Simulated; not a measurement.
Write the native input for the program that does the following.

* Task: band structure
* Functional: PBEsol
* Potentials or basis: built-in PAW
* Cutoff: 420 eV (not typed: the program's choice for these potentials)
* k mesh: 10 × 10 × 6
* Occupations: fermi-dirac, width 0.05 eV
* Spin: no spin polarisation
* Path: [["G", "M", "K", "G", "A", "L", "H", "A"], ["L", "M"], ["K", "H"]]
* Points for each segment of the path: 14

Crystal: Ta2C.

```xyz
3
Lattice="3.1059 0.0000 0.0000 -1.5530 2.6898 0.0000 0.0000 0.0000 4.9464" Properties=species:S:1:pos:R:3 pbc="T T T"
Ta    1.5530    0.8966    3.6999
Ta    0.0000    1.7932    1.2465
C     0.0000    0.0000    0.0000
```

One way to write it, as run:

input.yaml

```yaml
crystal:
  lattice:
    - [3.1059, 0.0, 0.0]
    - [-1.55295, 2.6897883016, 0.0]
    - [0.0, 0.0, 4.9464]
  atoms:
    - { symbol: Ta, position: [0.6666666667, 0.3333333333, 0.74799] }
    - { symbol: Ta, position: [0.3333333333, 0.6666666667, 0.25201] }
    - { symbol: C, position: [0.0, 0.0, 0.0] }
hamiltonian:
  xc: pbesol
  pseudopotentials: { kind: paw }
kpoints:
  mp_grid: { grid: [10, 10, 6] }
  band_path:
    path:
      - [[0.0, 0.0, 0.0], [0.5, 0.0, 0.0], [0.3333333333, 0.3333333333, 0.0], [0.0, 0.0, 0.0], [0.0, 0.0, 0.5], [0.5, 0.0, 0.5], [0.3333333333, 0.3333333333, 0.5], [0.0, 0.0, 0.5]]
      - [[0.5, 0.0, 0.5], [0.5, 0.0, 0.0]]
      - [[0.3333333333, 0.3333333333, 0.0], [0.3333333333, 0.3333333333, 0.5]]
    npoints: 14
scf:
  occupations: { method: fermi_dirac, width: 0.05 }
  n_extra_bands: 7
output:
  forces: true
  stress: true
  eigenvalues: true
  fatbands: true
  write_density: true
  write_potential: true
  elf: true
  volumetric_format: npy
```

Potentials or basis: built-in PAW.

Command:

```console
$ dft run input.yaml --threads 2 --pin off --max-ram 5632MiB --backend cpu --events-out ev --progress --plain --runs-dir out
```

It gave:

```json
{"Pressure": "-3.1 GPa", "Band gap on the k mesh": "none (metal or under the smearing width)"}
```

Caveat: spin-orbit coupling is left out, which moves the levels of the heavy elements; the PAW data sets come from PBE, with cores solved anew for the run's functional, which leaves a small shift of forces and pressure.

Wall time 4 s on 2 threads of Arm Neoverse V2, with other jobs on the host, peak memory 0.35 GiB.
